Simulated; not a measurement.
# N on a two-dimensional sheet of SnO of the puckered type: a line through an energy map, part 3 of 3

Aim: follow the energy of N on a two-dimensional sheet of SnO of the puckered type (4 atoms of substrate and one adsorbate in a 1 × 1 cell) along one coordinate, height of N5 above the plane of Sn1, with the other held at position of N5 along the diagonal of the surface cell, from above Sn1 = 2.59 Å.

DFT PBE+D3(BJ), scalar-relativistic, plane waves, PAW.

## (6) Point (2.59 Å, 1.70 Å)

The input, input.yaml:

```yaml
crystal:
  lattice:
    - [3.935969795, 0.0, 0.0]
    - [0.0, 3.3768435155, 0.0]
    - [0.0, 0.0, 19.664022116]
  atoms:
    - { symbol: Sn, position: [0.1287884791, 0.25, 0.3388941528] }
    - { symbol: Sn, position: [0.6287884791, 0.75, 0.2034171837] }
    - { symbol: O, position: [0.4312115209, 0.75, 0.3050244387] }
    - { symbol: O, position: [0.9312115209, 0.25, 0.2372868979] }
    - { symbol: "N", position: [0.6287884791, 0.75, 0.4253464559], spin: 3.0 }
basis:
  ecutwfc: 420
kpoints:
  mp_grid: { grid: [7, 8, 1] }
hamiltonian:
  xc: pbe
  pseudopotentials: { kind: paw, paw: { folder: soft_1 } }
  dispersion: d3bj
scf:
  occupations: { method: gaussian, width: 0.05 }
output:
  forces: true
  eigenvalues: true
  populations: true
magnetization:
  spin_polarized: true
efield:
  axis: 3
  dipole_correction: true
  ramp_width: 0.04
```

Launch:

```bash
> dft run input.yaml --threads 1 --pin off --max-ram 3072MiB --backend cpu --events-out ev --progress --plain --runs-dir out
```

The program printed (excerpt; [...] marks lines left out):

```text
[...]
this state was not tested for a lower state beside it, because the mixer in use, unlike msr1, does not test its closes by its own steps (another_mixer; see scf.mixing.algorithm and scf.lower_state_search)
SCF converged after 15 iterations
Magnetization: 3.0000 μB (24.0000 up, 21.0000 down)
Absolute magnetization: 3.0128 μB (∫|ρ↑−ρ↓|, with the PAW one-centre terms)
[...]
  atom   4  O     -0.07423706     0.00000000    -0.17537693
  atom   5  N      0.16635604     0.00000000     0.23643134
[...]
--- Band table (eV; the first three rows and the last of 40) ---
[...]
--- Löwdin populations: 5 sites ---
  site symbol       q [e]    m [muB]
     0     Sn     13.0449     0.1223
     1     Sn     13.1544     0.0330
     2      O      6.7443     0.1455
     3      O      6.7756     0.0405
     4      N      5.1376     2.6573
  spilling = 0.003182 (of n_electrons = 45.000000)
```

Run time: 46 s. Hardware: 1 thread of Arm Neoverse V2, shared host; peak memory 0.53 GiB.

From the log: gap on the mesh 0.30 eV (a mesh can miss band crossings, so it may be none); dipole along +c -0.097 e·Å per cell.

## (7) Point (2.59 Å, 2.25 Å)

input.yaml, as its differences from that of step 6:

```diff
@@ -10,3 +10,3 @@
     - { symbol: O, position: [0.9312115209, 0.25, 0.2372868979] }
-    - { symbol: "N", position: [0.6287884791, 0.75, 0.4253464559], spin: 3.0 }
+    - { symbol: "N", position: [0.6287884791, 0.75, 0.4533163187], spin: 3.0 }
 basis:
```

Launch:

```bash
> dft run input.yaml --threads 1 --pin off --max-ram 3072MiB --backend cpu --events-out ev --progress --plain --runs-dir out
```

The program printed:

```text
[... 46 lines left out ...]
SCF 1 converged in 14 iterations: F = -13562.808795 eV  dr2 = 1.08e-8
SCF converged after 14 iterations
Magnetization: 3.0000 μB (24.0000 up, 21.0000 down)
Absolute magnetization: 3.0107 μB (∫|ρ↑−ρ↓|, with the PAW one-centre terms)
Spin contamination: 0.0047 ħ² per cell (⟨S²⟩ above its minimum at these occupations)
Per-site moments (μB) at R_I (Å): [(0.031874574107114646, 0.8844045710257744), (0.0018752455132236365, 0.8844045717816779), (0.06211438183343691, 0.8844045717816779), (0.02535063010471568, 0.8844045710257744), (2.6196944148904406, 1.2448955229826273)]
Free energy (F): -13562.808795 eV
Harris-Foulkes:  -13562.808795 eV  (|F-HF|=2.22e-9)
Internal energy: -13562.808795 eV  (E = F + TS)
E sigma→0 (E₀):  -13562.808795 eV
Fermi energy:    -1.023373 eV
Dipole field:    D = -0.052314 V/Å  (p = -0.075560 e·Å, saw-weighted, corrected)
Work function:   Φ+ = 5.7540 eV   Φ− = 4.7254 eV
Levels:          The Fermi level and band energies are counted from a zero that moves with the ramp; work functions are not
--- Per-component energies (eV) ---
  E_band       = -624.931853
  E_kinetic    = 786.242378
  E_local      = -26316.586704  (includes V_loc(G=0)·N_el)
  E_nonlocal   = 433.910057
  E_hartree    = 12817.698835
  E_xc         = -449.328118
  E_vxc        = -411.181139  (∫ρ·V_xc dr)
  E_paw        = -9190.102220  (= ΣΔE_a)
  E_vpaw       = -750.997692  (= ΣTr[D̂ρ^β])
  E_aug_tail   = 0.002779  (compensation charges beyond the density's cutoff)
  E_efield     = 0.001976  (sawtooth field / dipole correction)
  E_vefield    = -1.707507  (∫n·V_field dr)
  E_ewald      = 8356.059788
  E_disp       = -0.707566  (pairwise vdW)
  E_smearing   = -0.000000  (= −TS)
  E_closure    = 0.000000  (closes the sum)
  Σ components = -13562.808795   (vs F -13562.808795, Δ=0.00e0)
--- Forces (eV/Å), atoms counted from 1 ---
  atom   1  Sn     0.02714502     0.00000000     0.25646888
  atom   2  Sn     0.00087037     0.00000000     0.02454613
  atom   3  O     -0.01677368     0.00000000    -0.08869320
  atom   4  O     -0.03859645     0.00000000    -0.07868048
  atom   5  N      0.02732114     0.00000000    -0.11363056
  max |Σ_I F_I| component: 3.36e-5 eV/Å
--- Band table (eV; the first three rows and the last of 40) ---
  k-point 0 ↑: bands = ["-22.2370", "-21.9263", "-21.8576", "-21.8205", "-21.7961", "-21.7740", "-21.7339", "-21.7264", "-21.6939", "-21.6794", "-19.9059", "-18.0952", "-15.2945", "-8.6192", "-5.9524", "-5.3907", "-4.9957", "-4.8821", "-3.7117", "-3.6252", "-3.5040", "-3.0622", "-2.8562", "-1.7387", "1.9893", "2.5341", "3.5642", "4.0291", "4.4122"]
  k-point 1 ↑: bands = ["-22.2310", "-21.9161", "-21.8558", "-21.8499", "-21.8013", "-21.7737", "-21.7363", "-21.7251", "-21.7020", "-21.6919", "-19.7621", "-18.0857", "-15.2651", "-8.6228", "-6.0916", "-5.5425", "-5.1695", "-4.7660", "-3.6824", "-3.5425", "-3.4387", "-3.2676", "-2.8105", "-1.7061", "2.1879", "2.7792", "3.7451", "4.2163", "4.3952"]
  k-point 2 ↑: bands = ["-22.2239", "-22.0016", "-21.8357", "-21.8286", "-21.8074", "-21.7796", "-21.7496", "-21.7322", "-21.7086", "-21.6858", "-19.3966", "-18.0961", "-15.1925", "-8.6414", "-6.8251", "-5.4325", "-5.3936", "-4.4865", "-3.7187", "-3.5973", "-3.4733", "-3.3177", "-2.5803", "-1.6549", "2.2368", "3.0153", "3.5491", "4.0501", "4.8120"]
  k-point 19 ↓: bands = ["-22.2212", "-22.2059", "-21.8195", "-21.8143", "-21.7557", "-21.7330", "-21.7226", "-21.7191", "-21.6640", "-21.6491", "-18.3319", "-18.3023", "-10.7249", "-8.1545", "-8.1303", "-5.1990", "-5.1982", "-4.4081", "-4.4031", "-1.8132", "-1.7882", "-0.5207", "-0.1971", "0.5015", "2.1483", "2.5602", "3.0414", "3.2767", "5.6534"]
--- Löwdin populations: 5 sites ---
  site symbol       q [e]    m [muB]
     0     Sn     13.0912     0.0681
     1     Sn     13.1534     0.0123
     2      O      6.7661     0.0622
     3      O      6.7760     0.0262
     4      N      5.0724     2.8311
  spilling = 0.003130 (of n_electrons = 45.000000)
```

Run time: 43 s. Hardware: 1 thread of Arm Neoverse V2, shared host; peak memory 0.52 GiB.

From the log: gap on the mesh 1.00 eV; ionisation potential 6.25 eV (top face), 5.23 eV (bottom face); electron affinity 5.25 eV (top face), 4.22 eV (bottom face); dipole along +c -0.076 e·Å per cell.

## (8) Point (2.59 Å, 3.15 Å)

input.yaml, as its differences from that of step 7:

```diff
@@ -10,3 +10,3 @@
     - { symbol: O, position: [0.9312115209, 0.25, 0.2372868979] }
-    - { symbol: "N", position: [0.6287884791, 0.75, 0.4533163187], spin: 3.0 }
+    - { symbol: "N", position: [0.6287884791, 0.75, 0.499085185], spin: 3.0 }
 basis:
@@ -25,2 +25,6 @@
   populations: true
+  write_density: true
+  write_potential: true
+  elf: true
+  volumetric_format: npy
 magnetization:
```

Launch:

```bash
> dft run input.yaml --threads 1 --pin off --max-ram 3072MiB --backend cpu --events-out ev --progress --plain --runs-dir out
```

The program printed (excerpt; [...] marks lines left out):

```text
[...]
WARN: The output density's exchange-correlation potential varies sharply where the density is thin. Do not read a vacuum level from v_tot or v_xc, or from such a field of the output density. On a cell that repeats whose density bears no net charge and no dipole along the vacuum's axis use [...]
SCF converged after 12 iterations
Magnetization: 3.0000 μB (24.0000 up, 21.0000 down)
Absolute magnetization: 3.0078 μB (∫|ρ↑−ρ↓|, with the PAW one-centre terms)
Spin contamination: 0.0031 ħ² per cell (⟨S²⟩ above its minimum at these occupations)
[...]
  atom   1  Sn     0.01316010     0.00000000     0.13519764
  atom   2  Sn    -0.00083130     0.00000000     0.00808553
  atom   3  O     -0.00230695     0.00000000    -0.00142225
  atom   4  O     -0.01327820     0.00000000    -0.02464705
  atom   5  N      0.00327790     0.00000000    -0.11720592
[...]
--- Band table (eV; the first three rows and the last of 40) ---
[...]
--- Löwdin populations: 5 sites ---
  site symbol       q [e]    m [muB]
     0     Sn     13.1349     0.0167
     1     Sn     13.1536     0.0029
     2      O      6.7744     0.0154
     3      O      6.7763     0.0105
     4      N      5.0207     2.9541
  spilling = 0.003113 (of n_electrons = 45.000000)
```

Run time: 41 s. Hardware: 1 thread of Arm Neoverse V2, shared host; peak memory 0.52 GiB.

Read from this run: gap on the mesh 1.10 eV; ionisation potential 6.01 eV (top face), 5.39 eV (bottom face); electron affinity 4.91 eV (top face), 4.29 eV (bottom face); dipole along +c -0.046 e·Å per cell.

By site:

```tsv
atom	moment in the atom's sphere (μB)	Löwdin electrons
Sn1	0.01	13.13
Sn2	0.00	13.15
O3	0.02	6.77
O4	0.01	6.78
N5	2.81	5.02
```

Density in a lattice plane of the grid's cell (edges 3.94 and 19.66 Å, at 0.750 of the third edge), which holds Sn and O and N.

Values in e/Å³, 12 rows by 6 columns:
```
0.00 0.00 0.00 0.00 0.00 0.00
0.00 0.00 0.00 0.00 0.00 0.00
0.00 0.00 0.00 0.00 0.00 0.00
0.00 0.00 0.00 0.00 0.00 0.00
0.00 0.00 0.00 0.01 0.01 0.01
0.03 0.01 0.11 1.92 3.39 0.59
0.02 0.02 0.02 0.02 0.02 0.02
0.08 0.22 1.27 1.65 0.21 0.05
0.06 0.06 0.24 0.56 0.67 0.18
0.05 0.04 0.17 0.93 2.02 0.36
0.00 0.00 0.00 0.01 0.01 0.01
0.00 0.00 0.00 0.00 0.00 0.00
```
Columns run along the first of these edges and rows up along the second, over one cell in 6 and 12 even steps from the bottom left corner. Atoms in the plane (fractional): Sn at (0.63, 0.20), O at (0.43, 0.31), N at (0.63, 0.50).

ELF in the same plane.

Values, 12 rows by 6 columns:
```
0.00 0.00 0.00 0.00 0.00 0.00
0.00 0.00 0.00 0.00 0.00 0.00
0.00 0.00 0.00 0.00 0.00 0.00
0.00 0.00 0.00 0.00 0.00 0.00
0.02 0.00 0.08 0.26 0.30 0.18
0.27 0.02 0.67 0.85 0.35 0.86
0.04 0.04 0.01 0.03 0.05 0.02
0.10 0.24 0.76 0.85 0.56 0.05
0.04 0.06 0.32 0.24 0.19 0.13
0.16 0.13 0.69 0.40 0.28 0.41
0.02 0.01 0.44 0.86 0.84 0.49
0.00 0.00 0.00 0.00 0.01 0.00
```
Columns run along the first of these edges and rows up along the second, over one cell in 6 and 12 even steps from the bottom left corner. Atoms in the plane (fractional): Sn at (0.63, 0.20), O at (0.43, 0.31), N at (0.63, 0.50).

Both are smooth fields of the valence electrons: close to the nuclei they are not physical.

Spin density (up less down) in a lattice plane of the grid's cell (edges 3.94 and 19.66 Å, at 0.750 of the third edge), which holds Sn and O and N.

Values in e/Å³, 12 rows by 6 columns:
```
0.00 0.00 0.00 0.00 0.00 0.00
0.00 0.00 0.00 0.00 0.00 0.00
0.00 0.00 0.00 0.00 0.00 0.00
0.00 0.00 0.00 0.00 0.00 0.00
0.00 0.00 0.00 0.01 0.01 0.00
0.02 0.01 0.07 1.15 1.85 0.33
0.00 0.00 0.00 0.01 0.01 0.00
0.00 0.00 0.00 0.00 0.00 0.00
0.00 0.00 0.00 0.00 0.00 0.00
0.00 0.00 0.00 0.00 0.00 0.00
0.00 0.00 0.00 0.00 0.00 0.00
0.00 0.00 0.00 0.00 0.00 0.00
```
Columns run along the first of these edges and rows up along the second, over one cell in 6 and 12 even steps from the bottom left corner. Atoms in the plane (fractional): Sn at (0.63, 0.20), O at (0.43, 0.31), N at (0.63, 0.50).

Outside the cores ELF peaks at 0.94 outside the outer layer, 2.0 Å from Sn; 0.88 in the shell around N, 0.7 Å from N; 0.86 beside O, off the lines to its neighbours, 0.6 Å from O.

## (9) Grid point (2.59 Å, 3.85 Å)

input.yaml, as its differences from that of step 8:

```diff
@@ -10,3 +10,3 @@
     - { symbol: O, position: [0.9312115209, 0.25, 0.2372868979] }
-    - { symbol: "N", position: [0.6287884791, 0.75, 0.499085185], spin: 3.0 }
+    - { symbol: "N", position: [0.6287884791, 0.75, 0.5346831922], spin: 3.0 }
 basis:
@@ -25,6 +25,2 @@
   populations: true
-  write_density: true
-  write_potential: true
-  elf: true
-  volumetric_format: npy
 magnetization:
```

Launch:

```bash
> dft run input.yaml --threads 1 --pin off --max-ram 3072MiB --backend cpu --events-out ev --progress --plain --runs-dir out
```

The program printed:

```text
[... 44 lines left out ...]
SCF 1 converged in 12 iterations: F = -13562.624936 eV  dr2 = 5.00e-8
this state was not tested for a lower state beside it, because the mixer in use, unlike msr1, does not test its closes by its own steps (another_mixer; see scf.mixing.algorithm and scf.lower_state_search)
SCF converged after 12 iterations
Magnetization: 3.0000 μB (24.0000 up, 21.0000 down)
Absolute magnetization: 3.0057 μB (∫|ρ↑−ρ↓|, with the PAW one-centre terms)
Spin contamination: 0.0028 ħ² per cell (⟨S²⟩ above its minimum at these occupations)
Per-site moments (μB) at R_I (Å): [(0.003383261427606429, 0.8844045710257744), (0.00018038731533008245, 0.8844045717816779), (0.005084249506287752, 0.8844045717816779), (0.003925927310698048, 0.8844045710257744), (2.8329879249673913, 1.39294795014375)]
Free energy (F): -13562.624936 eV
Harris-Foulkes:  -13562.624936 eV  (|F-HF|=7.75e-8)
Internal energy: -13562.624936 eV  (E = F + TS)
E sigma→0 (E₀):  -13562.624936 eV
Fermi energy:    -1.013458 eV
Dipole field:    D = -0.016958 V/Å  (p = -0.024493 e·Å, saw-weighted, corrected)
Work function:   Φ+ = 5.3416 eV   Φ− = 5.0082 eV
Levels:          The Fermi level and band energies are counted from a zero that moves with the ramp; work functions are not
--- Per-component energies (eV) ---
  E_band       = -615.106496
  E_kinetic    = 785.987349
  E_local      = -23945.659199  (includes V_loc(G=0)·N_el)
  E_nonlocal   = 434.085263
  E_hartree    = 11636.729389
  E_xc         = -449.169443
  E_vxc        = -410.912332  (∫ρ·V_xc dr)
  E_paw        = -9190.114006  (= ΣΔE_a)
  E_vpaw       = -751.035749  (= ΣTr[D̂ρ^β])
  E_aug_tail   = 0.002773  (compensation charges beyond the density's cutoff)
  E_efield     = 0.000208  (sawtooth field / dipole correction)
  E_vefield    = -1.029170  (∫n·V_field dr)
  E_ewald      = 7166.151124
  E_disp       = -0.638394  (pairwise vdW)
  E_smearing   = -0.000000  (= −TS)
  E_closure    = -0.000000  (closes the sum)
  Σ components = -13562.624936   (vs F -13562.624936, Δ=0.00e0)
--- Forces (eV/Å), atoms counted from 1 ---
  atom   1  Sn     0.00420252     0.00000000     0.06973596
  atom   2  Sn    -0.00044172     0.00000000     0.00538774
  atom   3  O      0.00073784     0.00000000    -0.00118041
  atom   4  O     -0.00555935     0.00000000    -0.01100830
  atom   5  N      0.00104165     0.00000000    -0.06290815
  max |Σ_I F_I| component: 2.68e-5 eV/Å
--- Band table (eV; the first three rows and the last of 40) ---
  k-point 0 ↑: bands = ["-21.9401", "-21.6336", "-21.5643", "-21.5286", "-21.5038", "-21.4780", "-21.4376", "-21.4307", "-21.3979", "-21.3835", "-19.5907", "-17.7761", "-15.6539", "-8.3333", "-5.6319", "-5.0657", "-4.6837", "-4.5136", "-4.0904", "-3.8242", "-3.4624", "-3.3905", "-2.7355", "-1.6075", "2.2640", "2.4202", "3.5446", "3.8009", "4.5314"]
  k-point 1 ↑: bands = ["-21.9340", "-21.6232", "-21.5630", "-21.5568", "-21.5087", "-21.4783", "-21.4406", "-21.4286", "-21.4064", "-21.3959", "-19.4470", "-17.7666", "-15.6285", "-8.3343", "-5.7827", "-5.1971", "-4.8587", "-4.3874", "-4.0635", "-3.8054", "-3.6261", "-3.2324", "-2.7328", "-1.6051", "2.4657", "2.6400", "3.8024", "3.9857", "4.5964"]
  k-point 2 ↑: bands = ["-21.9269", "-21.7066", "-21.5437", "-21.5362", "-21.5140", "-21.4849", "-21.4541", "-21.4368", "-21.4117", "-21.3895", "-19.0813", "-17.7772", "-15.5658", "-8.3468", "-6.5168", "-5.0839", "-5.0639", "-4.1000", "-3.9980", "-3.9738", "-3.7592", "-3.0833", "-2.5171", "-1.6117", "2.4299", "3.1630", "3.7824", "3.8400", "4.5994"]
  k-point 19 ↓: bands = ["-21.9356", "-21.9321", "-21.5350", "-21.5340", "-21.4661", "-21.4605", "-21.4376", "-21.4365", "-21.3736", "-21.3687", "-18.0604", "-18.0562", "-10.8327", "-7.8794", "-7.8750", "-4.9360", "-4.9353", "-4.1466", "-4.1457", "-1.5188", "-1.5015", "-0.4491", "0.0623", "0.3831", "2.3740", "2.4077", "3.0404", "3.0651", "5.8199"]
--- Löwdin populations: 5 sites ---
  site symbol       q [e]    m [muB]
     0     Sn     13.1482     0.0038
     1     Sn     13.1538     0.0011
     2      O      6.7762     0.0051
     3      O      6.7767     0.0043
     4      N      5.0045     2.9848
  spilling = 0.003126 (of n_electrons = 45.000000)
```

It took 37 s on 1 thread of Arm Neoverse V2, shared host; peak memory 0.52 GiB.

From the log: gap on the mesh 0.80 eV; ionisation potential 5.75 eV (top face), 5.41 eV (bottom face); electron affinity 4.94 eV (top face), 4.61 eV (bottom face); dipole along +c -0.024 e·Å per cell.

## (10) The line in numbers

This closing draws on all 3 parts.

```
height of N5 above the plane of Sn1 (Å)  step  energy (eV)  slope (eV per Å)  band gap on the k-mesh (eV)  magnetic moment (μB per cell)  dipole moment (e·Å)
                                   0.03     3         4.00             −20.8                         0.00                           0.67               −0.086
                                   0.59     4         0.00               0.0                         0.00                           0.93               −0.145
                                   1.14     5         0.83               1.6                         0.00                           0.83               −0.160
                                   1.70     6         0.64              −0.2                         0.30                           3.00               −0.097
                                   2.25     7         0.63               0.1                         1.00                           3.00               −0.076
                                   2.65     –         0.69               0.1                         1.16                           3.00               −0.062
                                   3.15     8         0.75               0.1                         1.10                           3.00               −0.046
                                   3.85     9         0.82               0.1                         0.80                           3.00               −0.025
```

Energies count from the lowest point of the line. Rows without a step come from runs not printed here or follow by symmetry. Slopes come from the forces (and the stress, where the cell changes), not from differences of energies.

In words: The lowest point of the line is at 0.59 Å. The line crosses 2 dips; the next, at 2.25 Å, lies 0.63 eV higher. The highest point computed, at 0.03 Å, lies 4.00 eV above the lowest. The gap on the mesh reads zero on part of the line; semilocal functionals close small gaps early. This is one cut through a surface in two coordinates; the map's lowest point lies off it. Between some neighbouring points the energy changes steeply, from close contacts of the rigid frames or a change of state; the map doesn't tell which. The host is rigid and the atom is kept to this plane, so wells and barriers of the map are not those of diffusion. The gap on the mesh closes on part of the grid. Where forces pass 15 eV/Å atoms stand far too close, the PAW spheres overlap strongly and those numbers are rough.

Spin-orbit coupling is left out, though the cell holds Sn; it can move the gap.
